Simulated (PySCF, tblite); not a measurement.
# C7H23N2Si4+, a complex of two parts: infrared bands, NMR shifts, interaction energy and core binding energies, part 4 of 4

tblite 0.8.0 and PySCF 2.14.0. Atoms count from 0, parts from 1.

## 7. Shielding tensors: B97-D/6-31G

The job: settings as JSON, then the geometry in Å.

```
{"job": {"kind": "nmr", "xc": "B97-D", "basis": "6-31G", "pop": false}, "charge": 1, "multiplicity": 1, "parts": [{"atoms": "0-19", "charge": 0, "multiplicity": 1}, {"atoms": "20-35", "charge": 1, "multiplicity": 1}]}
C      0.566982    -2.711410    -0.946832
Si     0.530072    -0.963556    -1.699631
Si    -0.066585     0.550983    -0.008143
C     -0.084228     2.267405    -0.860243
Si     1.719939     0.596823     1.515098
Si    -2.176266     0.134659     0.928671
H      1.261377    -2.773825    -0.113704
H      0.832483    -3.483027    -1.662476
H     -0.415678    -2.964009    -0.563103
H     -0.225508    -1.066263    -2.952581
H      1.928220    -0.759617    -2.200225
H     -0.293804     3.057417    -0.144760
H     -0.850731     2.319039    -1.628194
H      0.865409     2.502352    -1.333298
H      2.802557     1.517581     1.120527
H      2.406835    -0.716283     1.517341
H      1.416573     0.898722     2.907447
H     -2.556641     1.166759     1.890443
H     -2.125341    -1.154244     1.623323
H     -3.201859     0.052928    -0.110852
C      3.376696    -3.414608    -3.548133
N      3.898471    -2.849826    -2.333951
C      3.935593    -3.453928    -1.116729
C      4.454292    -2.556725    -0.232679
N      4.725989    -1.417184    -0.925562
C      5.283745    -0.216321    -0.367897
C      4.370840    -1.612871    -2.191656
H      4.057029    -3.224687    -4.377385
H      3.252711    -4.488354    -3.427851
H      2.407156    -2.967726    -3.778278
H      3.606299    -4.461023    -0.961791
H      4.648108    -2.651422     0.816049
H      4.554241     0.264265     0.287636
H      5.554052     0.470718    -1.166272
H      6.172775    -0.456834     0.214864
H      4.471853    -0.895846    -2.983091
```

Method: GIAO B97-D/6-31G NMR shielding, non-relativistic, gas phase.

The program printed:

```text
coarse grid: 30488 points
cycle   1  E = -1547.2860843307  dE =  1.271e+00  |g| = 6.595e-01  |ddm| = 5.453e+00
cycle   2  E = -1547.1103840141  dE =  1.757e-01  |g| = 1.008e+00  |ddm| = 1.981e+00
cycle   3  E = -1547.4037413129  dE = -2.934e-01  |g| = 1.456e-01  |ddm| = 1.320e+00
cycle   4  E = -1547.4088451712  dE = -5.104e-03  |g| = 6.737e-02  |ddm| = 2.532e-01
cycle   5  E = -1547.4101599455  dE = -1.315e-03  |g| = 1.270e-02  |ddm| = 9.736e-02
cycle   6  E = -1547.4101979919  dE = -3.805e-05  |g| = 5.464e-03  |ddm| = 1.902e-02
cycle   7  E = -1547.4102048822  dE = -6.890e-06  |g| = 1.774e-03  |ddm| = 6.943e-03
final grid: 271704 points
cycle   8  E = -1547.2288267961  dE = -1.014e-04  |g| = 8.163e-03  |ddm| = 7.081e-02
cycle   9  E = -1547.2287955740  dE =  3.122e-05  |g| = 1.343e-02  |ddm| = 3.097e-02
cycle  10  E = -1547.2288467117  dE = -5.114e-05  |g| = 4.032e-03  |ddm| = 1.927e-02
cycle  11  E = -1547.2288509948  dE = -4.283e-06  |g| = 4.916e-04  |ddm| = 4.760e-03
cycle  12  E = -1547.2288510654  dE = -7.055e-08  |g| = 1.748e-04  |ddm| = 9.032e-04
cycle  13  E = -1547.2288510720  dE = -6.599e-09  |g| = 6.516e-05  |ddm| = 2.389e-04
cycle  14  E = -1547.2288510732  dE = -1.236e-09  |g| = 1.053e-05  |ddm| = 9.655e-05
cycle  15  E = -1547.2288510732  dE = -3.092e-11  |g| = 6.384e-06  |ddm| = 2.479e-05
converged SCF energy = -1547.2288510732

GIAO shielding tensors (ppm)
atom      isotropic    diamagn.    paramagn.     s11        s22        s33       span
  0 C      199.939     259.940     -60.000    194.547    200.211    205.060     10.513
  1 Si     471.675     889.523    -417.848    441.999    461.242    511.785     69.786
  2 Si     490.228     884.620    -394.392    471.630    475.119    523.935     52.305
  3 C      196.809     252.354     -55.545    191.416    197.983    201.027      9.611
  4 Si     509.664     887.897    -378.233    484.288    505.411    539.295     55.007
  5 Si     513.533     885.112    -371.579    495.651    515.105    529.841     34.190
  6 H       33.672      42.173      -8.501     30.709     31.624     38.683      7.975
  7 H       33.385      39.254      -5.869     28.268     31.368     40.520     12.251
  8 H       32.872      36.444      -3.572     26.436     31.488     40.692     14.256
  9 H       29.435      36.121      -6.686     25.742     27.478     35.084      9.342
 10 H       30.874      44.301     -13.426     26.737     28.007     37.878     11.141
 11 H       32.490      32.746      -0.257     27.208     29.625     40.636     13.428
 12 H       32.605      33.165      -0.559     27.503     29.779     40.533     13.030
 13 H       32.886      34.341      -1.455     27.302     31.559     39.798     12.496
 14 H       30.112      35.394      -5.282     26.661     28.959     34.718      8.057
 15 H       30.477      39.233      -8.756     26.903     28.818     35.711      8.808
 16 H       29.801      33.637      -3.836     25.683     27.229     36.491     10.808
 17 H       29.950      32.356      -2.406     26.085     27.469     36.295     10.210
 18 H       30.032      33.372      -3.340     25.705     28.857     35.533      9.829
 19 H       29.960      32.700      -2.740     26.011     27.866     36.003      9.992
 20 C      160.395     242.650     -82.255    139.025    142.797    199.362     60.337
 21 N       93.269     345.417    -252.148      7.652     75.551    196.604    188.952
 22 C       78.137     258.921    -180.784     18.410     74.271    141.729    123.320
 23 C       81.558     257.066    -175.507     23.197     74.748    146.729    123.532
 24 N       90.137     339.038    -248.901      2.378     72.130    195.904    193.526
 25 C      160.210     246.544     -86.334    138.172    144.810    197.649     59.477
 26 C       72.702     255.855    -183.153     29.991     61.825    126.291     96.300
 27 H       28.864      24.971       3.893     23.782     26.896     35.913     12.130
 28 H       29.102      26.738       2.363     24.671     27.380     35.254     10.583
 29 H       28.666      30.410      -1.743     23.348     29.183     33.468     10.119
 30 H       26.104      29.873      -3.769     24.447     25.870     27.995      3.548
 31 H       25.924      29.973      -4.049     24.083     25.924     27.765      3.682
 32 H       28.297      32.198      -3.901     22.065     27.627     35.200     13.136
 33 H       29.222      29.769      -0.546     24.889     27.832     34.947     10.057
 34 H       28.888      26.700       2.188     24.125     26.713     35.824     11.699
 35 H       25.766      32.394      -6.628     23.583     26.512     27.204      3.621

== part 1 alone, relaxed ==
coarse grid: 17352 points
cycle   1  E = -1242.3280129728  dE = -7.721e-02  |g| = 5.680e-01  |ddm| = 3.791e+00
cycle   2  E = -1242.2113923449  dE =  1.166e-01  |g| = 8.303e-01  |ddm| = 1.531e+00
cycle   3  E = -1242.4180811223  dE = -2.067e-01  |g| = 3.906e-02  |ddm| = 1.037e+00
cycle   4  E = -1242.4185974457  dE = -5.163e-04  |g| = 1.686e-02  |ddm| = 1.115e-01
cycle   5  E = -1242.4186870406  dE = -8.959e-05  |g| = 5.833e-03  |ddm| = 3.564e-02
cycle   6  E = -1242.4186971109  dE = -1.007e-05  |g| = 7.381e-04  |ddm| = 7.977e-03
cycle   7  E = -1242.4186973836  dE = -2.727e-07  |g| = 1.014e-04  |ddm| = 2.054e-03
final grid: 145328 points
cycle   8  E = -1242.3213246366  dE = -2.580e-05  |g| = 5.574e-03  |ddm| = 3.826e-02
cycle   9  E = -1242.3213184583  dE =  6.178e-06  |g| = 6.864e-03  |ddm| = 2.349e-02
cycle  10  E = -1242.3213382934  dE = -1.984e-05  |g| = 7.160e-04  |ddm| = 1.350e-02
cycle  11  E = -1242.3213385022  dE = -2.088e-07  |g| = 7.383e-05  |ddm| = 1.344e-03
cycle  12  E = -1242.3213385032  dE = -9.918e-10  |g| = 4.692e-05  |ddm| = 1.712e-04
cycle  13  E = -1242.3213385040  dE = -7.517e-10  |g| = 5.061e-06  |ddm| = 7.133e-05
converged SCF energy = -1242.3213385040

GIAO shielding tensors (ppm)
atom      isotropic    diamagn.    paramagn.     s11        s22        s33       span
  0 C      202.074     250.973     -48.898    197.574    202.177    206.472      8.898
  1 Si     477.783     882.049    -404.266    458.220    459.765    515.363     57.143
  2 Si     490.524     880.543    -390.018    473.046    475.409    523.119     50.073
  3 C      197.553     249.324     -51.771    195.292    196.071    201.296      6.004
  4 Si     515.642     882.827    -367.185    495.280    512.936    538.711     43.430
  5 Si     515.552     882.828    -367.276    495.049    512.842    538.765     43.715
  6 H       32.982      31.371       1.610     27.447     32.110     39.388     11.941
  7 H       32.771      29.964       2.807     27.105     29.069     42.138     15.033
  8 H       32.988      31.366       1.623     27.463     32.112     39.390     11.926
  9 H       29.618      31.476      -1.857     26.246     27.420     35.190      8.945
 10 H       29.617      31.474      -1.857     26.242     27.418     35.191      8.949
 11 H       32.738      30.721       2.017     27.563     30.251     40.400     12.837
 12 H       32.759      30.901       1.858     27.636     30.351     40.290     12.654
 13 H       32.764      30.908       1.856     27.640     30.354     40.299     12.659
 14 H       30.168      31.005      -0.837     26.571     27.820     36.111      9.540
 15 H       30.129      31.140      -1.011     26.257     28.261     35.870      9.613
 16 H       30.183      30.869      -0.686     26.516     27.821     36.213      9.698
 17 H       30.183      30.875      -0.692     26.531     27.807     36.211      9.680
 18 H       30.132      31.136      -1.004     26.277     28.235     35.885      9.607
 19 H       30.168      31.008      -0.841     26.559     27.838     36.105      9.545

== part 2 alone, relaxed ==
coarse grid: 13136 points
cycle   1  E = -304.9640325737  dE =  1.316e+00  |g| = 3.263e-01  |ddm| = 3.916e+00
cycle   2  E = -304.9093106132  dE =  5.472e-02  |g| = 5.548e-01  |ddm| = 1.065e+00
cycle   3  E = -304.9909007813  dE = -8.159e-02  |g| = 1.064e-01  |ddm| = 6.868e-01
cycle   4  E = -304.9939463892  dE = -3.046e-03  |g| = 3.373e-02  |ddm| = 1.527e-01
cycle   5  E = -304.9942210121  dE = -2.746e-04  |g| = 1.042e-02  |ddm| = 3.915e-02
cycle   6  E = -304.9942453005  dE = -2.429e-05  |g| = 2.517e-03  |ddm| = 1.171e-02
cycle   7  E = -304.9942467163  dE = -1.416e-06  |g| = 7.313e-04  |ddm| = 2.760e-03
final grid: 126376 points
cycle   8  E = -304.9103316406  dE = -3.903e-05  |g| = 3.704e-03  |ddm| = 3.041e-02
cycle   9  E = -304.9103291911  dE =  2.449e-06  |g| = 4.834e-03  |ddm| = 9.892e-03
cycle  10  E = -304.9103349704  dE = -5.779e-06  |g| = 1.539e-03  |ddm| = 6.200e-03
cycle  11  E = -304.9103355289  dE = -5.586e-07  |g| = 1.662e-04  |ddm| = 1.544e-03
cycle  12  E = -304.9103355337  dE = -4.796e-09  |g| = 1.094e-04  |ddm| = 3.031e-04
cycle  13  E = -304.9103355369  dE = -3.181e-09  |g| = 1.002e-05  |ddm| = 1.095e-04
cycle  14  E = -304.9103355369  dE = -1.603e-11  |g| = 5.504e-06  |ddm| = 1.430e-05
converged SCF energy = -304.9103355369

GIAO shielding tensors (ppm)
atom      isotropic    diamagn.    paramagn.     s11        s22        s33       span
  0 C      160.841     242.329     -81.488    139.408    143.138    199.977     60.569
  1 N       90.503     340.309    -249.806      4.792     72.667    194.051    189.260
  2 C       79.259     258.519    -179.260     20.818     73.192    143.766    122.947
  3 C       79.169     258.521    -179.352     20.711     73.276    143.520    122.808
  4 N       90.641     340.312    -249.671      4.991     72.851    194.080    189.089
  5 C      160.815     242.326     -81.511    139.420    143.037    199.987     60.567
  6 C       74.324     258.227    -183.903     33.182     69.024    120.765     87.583
  7 H       29.071      28.255       0.816     23.946     28.399     34.868     10.922
  8 H       28.712      27.651       1.060     24.080     26.702     35.352     11.273
  9 H       28.709      27.653       1.056     24.020     26.806     35.301     11.280
 10 H       25.754      29.490      -3.736     22.729     26.550     27.984      5.254
 11 H       25.760      29.499      -3.739     22.744     26.554     27.984      5.240
 12 H       28.723      27.705       1.017     23.914     27.041     35.212     11.298
 13 H       29.054      28.237       0.817     23.933     28.363     34.866     10.933
 14 H       28.710      27.609       1.101     24.220     26.477     35.434     11.214
 15 H       25.869      31.895      -6.025     22.789     27.195     27.625      4.836
```

Wall time 2.3 min (1 thread of AMD EPYC 7R43, shared host); peak memory 1.4 GiB.

In short: δ C26 123.5, C22 118.0, C23 114.6, C25 36.0, H35 7.39, H31 7.23 ppm.

## 8. Counterpoise and decomposition: minimum 2 of the search, PBE0-D3(BJ)/def2-SVP

The job: settings as JSON, then the geometry in Å.

```
{"job": {"kind": "inter", "xc": "PBE0", "basis": "def2-SVP", "disp": "d3bj"}, "charge": 1, "multiplicity": 1, "parts": [{"atoms": "0-19", "charge": 0, "multiplicity": 1}, {"atoms": "20-35", "charge": 1, "multiplicity": 1}]}
C      0.835650    -2.500064    -0.986235
Si     0.729088    -0.758375    -1.729379
Si     0.142839     0.681932     0.027664
C     -0.289223     2.410304    -0.671700
Si     1.817266     1.049755     1.625596
Si    -1.693459    -0.031151     1.300750
H      1.598576    -2.560795    -0.214809
H      1.083750    -3.232866    -1.747079
H     -0.108087    -2.802383    -0.540453
H     -0.278774    -0.750691    -2.795224
H      2.025482    -0.406198    -2.320917
H     -0.566838     3.111777     0.110482
H     -1.116625     2.358231    -1.373501
H      0.555358     2.835157    -1.207079
H      3.151564     1.473150     1.222430
H      2.023472    -0.176425     2.436143
H      1.413004     2.017663     2.671080
H     -2.048111     0.900751     2.393620
H     -1.308350    -1.241108     2.068823
H     -2.955399    -0.367412     0.655727
C     -2.325988    -0.880252     5.296713
N     -1.116087    -0.330650     5.846321
C     -0.891079    -0.105927     7.170508
C      0.366274     0.402670     7.286008
N      0.888578     0.479567     6.030662
C      2.206491     0.959666     5.713168
C     -0.025900     0.031063     5.174437
H     -2.267584    -0.891910     4.210126
H     -2.471629    -1.897402     5.662701
H     -3.182339    -0.278710     5.601936
H     -1.622056    -0.316144     7.924531
H      0.909034     0.706806     8.157598
H      2.305528     2.003459     6.012870
H      2.382546     0.878347     4.642272
H      2.952657     0.374369     6.251277
H      0.094731    -0.020262     4.108275
```

Method: PBE0-D3(BJ)/def2-SVP interaction energy, counterpoise and uncorrected, gas phase.

The program printed:

```text
part 1, own basis, geometry of the cluster
coarse grid: 17352 points
cycle   1  E = -1241.3938304410  dE = -1.891e-01  |g| = 3.992e-01  |ddm| = 3.997e+00
cycle   2  E = -1241.3819402684  dE =  1.189e-02  |g| = 4.459e-01  |ddm| = 7.995e-01
cycle   3  E = -1241.4376942309  dE = -5.575e-02  |g| = 2.412e-02  |ddm| = 4.408e-01
cycle   4  E = -1241.4378652385  dE = -1.710e-04  |g| = 1.071e-02  |ddm| = 4.595e-02
cycle   5  E = -1241.4379060647  dE = -4.083e-05  |g| = 3.327e-03  |ddm| = 1.855e-02
cycle   6  E = -1241.4379092795  dE = -3.215e-06  |g| = 5.989e-04  |ddm| = 3.968e-03
final grid: 145328 points
cycle   7  E = -1241.5913769312  dE = -1.572e-05  |g| = 6.210e-03  |ddm| = 2.229e-02
cycle   8  E = -1241.5913726159  dE =  4.315e-06  |g| = 7.401e-03  |ddm| = 1.234e-02
cycle   9  E = -1241.5913873539  dE = -1.474e-05  |g| = 1.545e-04  |ddm| = 6.789e-03
cycle  10  E = -1241.5913873606  dE = -6.778e-09  |g| = 9.501e-05  |ddm| = 3.669e-04
cycle  11  E = -1241.5913873636  dE = -2.935e-09  |g| = 2.269e-05  |ddm| = 1.320e-04
cycle  12  E = -1241.5913873637  dE = -1.530e-10  |g| = 5.025e-06  |ddm| = 3.193e-05
converged SCF energy = -1241.5913873637

part 2, own basis, geometry of the cluster
coarse grid: 13136 points
cycle   1  E = -304.5886602552  dE =  1.524e+00  |g| = 3.200e-01  |ddm| = 4.121e+00
cycle   2  E = -304.5725001536  dE =  1.616e-02  |g| = 4.250e-01  |ddm| = 7.323e-01
cycle   3  E = -304.6148803282  dE = -4.238e-02  |g| = 4.599e-02  |ddm| = 3.896e-01
cycle   4  E = -304.6152504099  dE = -3.701e-04  |g| = 2.707e-02  |ddm| = 6.425e-02
cycle   5  E = -304.6154225102  dE = -1.721e-04  |g| = 5.669e-03  |ddm| = 2.709e-02
cycle   6  E = -304.6154290053  dE = -6.495e-06  |g| = 1.714e-03  |ddm| = 5.464e-03
final grid: 126376 points
cycle   7  E = -304.6516603035  dE = -3.613e-05  |g| = 6.312e-03  |ddm| = 2.392e-02
cycle   8  E = -304.6516620354  dE = -1.732e-06  |g| = 5.891e-03  |ddm| = 1.196e-02
cycle   9  E = -304.6516711223  dE = -9.087e-06  |g| = 6.912e-04  |ddm| = 5.840e-03
cycle  10  E = -304.6516712211  dE = -9.871e-08  |g| = 1.813e-04  |ddm| = 6.321e-04
cycle  11  E = -304.6516712276  dE = -6.592e-09  |g| = 3.478e-05  |ddm| = 1.451e-04
cycle  12  E = -304.6516712278  dE = -1.226e-10  |g| = 2.530e-05  |ddm| = 4.719e-05
converged SCF energy = -304.6516712278

part 1, own basis, relaxed alone: E = -1241.5938005782 (as before)

part 2, own basis, relaxed alone: E = -304.6516497066 (as before)

cluster
final grid: 271704 points
cycle   1  E = -1546.2506158484  dE = -6.856e-03  |g| = 6.835e-02  |ddm| = 5.991e-01
cycle   2  E = -1546.2506490523  dE = -3.320e-05  |g| = 7.072e-02  |ddm| = 2.604e-01
cycle   3  E = -1546.2527090100  dE = -2.060e-03  |g| = 1.174e-02  |ddm| = 1.289e-01
cycle   4  E = -1546.2527458212  dE = -3.681e-05  |g| = 2.740e-03  |ddm| = 1.363e-02
cycle   5  E = -1546.2527477090  dE = -1.888e-06  |g| = 7.793e-04  |ddm| = 3.671e-03
cycle   6  E = -1546.2527478786  dE = -1.695e-07  |g| = 2.655e-04  |ddm| = 1.117e-03
cycle   7  E = -1546.2527478973  dE = -1.870e-08  |g| = 5.624e-05  |ddm| = 3.191e-04
cycle   8  E = -1546.2527478983  dE = -1.002e-09  |g| = 1.814e-05  |ddm| = 8.967e-05
cycle   9  E = -1546.2527478983  dE = -6.912e-11  |g| = 9.308e-06  |ddm| = 2.256e-05
converged SCF energy = -1546.2527478983

part 1 in the basis of the cluster
final grid: 271704 points
cycle   1  E = -1241.5920756748  dE = -7.052e-04  |g| = 1.653e-03  |ddm| = 2.600e-01
cycle   2  E = -1241.5920768268  dE = -1.152e-06  |g| = 6.785e-04  |ddm| = 8.943e-03
cycle   3  E = -1241.5920769715  dE = -1.447e-07  |g| = 3.907e-04  |ddm| = 1.911e-03
cycle   4  E = -1241.5920770307  dE = -5.922e-08  |g| = 7.918e-05  |ddm| = 7.247e-04
cycle   5  E = -1241.5920770328  dE = -2.100e-09  |g| = 1.486e-05  |ddm| = 1.189e-04
cycle   6  E = -1241.5920770328  dE = -4.638e-11  |g| = 6.235e-06  |ddm| = 2.177e-05
converged SCF energy = -1241.5920770328

part 2 in the basis of the cluster
final grid: 271704 points
cycle   1  E = -304.6520355191  dE = -3.653e-04  |g| = 1.243e-03  |ddm| = 1.447e-01
cycle   2  E = -304.6520364816  dE = -9.625e-07  |g| = 3.032e-04  |ddm| = 5.493e-03
cycle   3  E = -304.6520364903  dE = -8.665e-09  |g| = 2.712e-04  |ddm| = 6.123e-04
cycle   4  E = -304.6520365069  dE = -1.656e-08  |g| = 8.279e-05  |ddm| = 2.928e-04
cycle   5  E = -304.6520365084  dE = -1.575e-09  |g| = 1.393e-05  |ddm| = 7.625e-05
cycle   6  E = -304.6520365085  dE = -4.115e-11  |g| = 4.807e-06  |ddm| = 1.534e-05
converged SCF energy = -304.6520365085

Interaction energy (kcal/mol)
  counterpoise       -8.600
  uncorrected        -9.274
  dispersion part    -3.182
  deformation         1.465
  binding            -7.135

Decomposition of the uncorrected value (kcal/mol)
  electrostatic      -4.492
  Pauli               4.041
  orbital            -5.640
  dispersion         -3.182

Charge of each part in the cluster: 0.028 0.972
```

Wall time 2.1 min (1 thread of AMD EPYC 7R43, shared host); peak memory 1.5 GiB.

In short: -8.60 kcal/mol with counterpoise, basis-set superposition error 0.67.

## 9. Run by run: NMR shifts

Shifts (ppm) of some atoms, chosen among heavy atoms and hydrogens apart, with basis size and wall time:

```
          run   H17   H19    Si2     Si4     Si5    N24    N21  functions     time
PBE0/pcSseg-1  3.83  3.81  -98.3  -107.1  -109.3  206.6  202.1        364  3.5 min
  B97-D/6-31G  3.21  3.20  -63.4   -82.9   -86.7  167.2  164.0        179  2.3 min
```

## 10. Comparing the runs

Energies in kcal/mol, with wall time:

```
                                          run  counterpoise  BSSE  electrostatic  Pauli  orbital  dispersion     time
                         PBE0-D3(BJ)/def2-SVP         -8.82  0.79          -4.42   5.54    -5.79       -4.94  2.1 min
minimum 2 of the search, PBE0-D3(BJ)/def2-SVP         -8.60  0.67          -4.49   4.04    -5.64       -3.18  2.1 min
```

## 11. Outcome

The summary covers parts 1 to 4.

| quantity | value |
| --- | --- |
| binding energy (GFN2-xTB) | -9.36 kcal/mol (rough: tight binding is poor for bare ions) |
| strongest single infrared mode (GFN2-xTB) | 745 cm⁻¹ |
| $^{13}$C shifts against TMS (PBE0/pcSseg-1) | 141.8, 133.5, 130.0, 37.2, 36.5, -5.5, -5.5 ppm |
| $^{1}$H shifts against TMS (PBE0/pcSseg-1) | 7.71, 7.38, 7.25, 4.76, 4.24, 4.21, 4.20, 4.14, 4.05, 3.93, 3.85, 3.83, 3.81, 3.60 ppm and more |
| $^{29}$Si shifts against TMS (PBE0/pcSseg-1) | -64.8, -98.3, -107.1, -109.3 ppm |
| $^{15}$N shifts against NH3 (PBE0/pcSseg-1) | 206.6, 202.1 ppm |
| largest proton shift on binding | H10, -1.36 ppm |
| interaction energy, counterpoise (PBE0-D3(BJ)/def2-SVP) | -8.82 kcal/mol |
| superposition error | 0.79 kcal/mol |
| binding energy (with deformation) | -5.78 kcal/mol |
| ΔG of binding, 298 K, 1 atm (xTB thermal terms) | +7.3 kcal/mol |
| Si2p binding energies, SCAN/pcX-2 (standing for 2 of 4 atoms) | Si1 108.92, Si2 108.51 eV |
| C1s binding energies, SCAN/pcX-2 (standing for 1 of 7 atoms) | C0 292.60 eV |
| range of the shift of N24 | 167.2 to 206.6 ppm |
| range of the interaction energy over the runs of this table | -8.82 to -8.60 kcal/mol |

What this shows: In the structure that the search hands on, at its xTB geometry, the leading contact, judged by the atoms' radii, is H10···C26 (inside the van der Waals sum, 2.59 Å). No mode is imaginary at GFN2-xTB; the softest lies at 13 cm⁻¹. NICS(1)zz of -30 ppm above the planar ring from N21 marks a diatropic (aromatic) ring current. On binding (GIAO PBE0/pcSseg-1 NMR shielding, non-relativistic, gas phase), H10 moves most among the protons, 1.36 ppm upfield. The attractive terms split as orbital 38 %, dispersion 33 %, electrostatic 29 %, against 5.54 kcal/mol of Pauli repulsion. With harmonic xTB thermal terms the free energy of binding in the gas phase is about +7.3 kcal/mol; soft modes make that rough. It rests on this geometry; another minimum binds 1.35 kcal/mol more strongly at the same level. The geometry is that of tight binding, not a minimum at this level, so the binding values are rough. Si1 (silicon bonded to C, Si, 2 H) binds its Si2p electron 0.41 eV more tightly than Si2 (silicon bonded to C, 3 Si). Only 2 of the 4 Si atoms are covered by sound results. The interaction energy runs from -8.82 (PBE0-D3(BJ)/def2-SVP) to -8.60 kcal/mol (minimum 2 of the search, PBE0-D3(BJ)/def2-SVP).
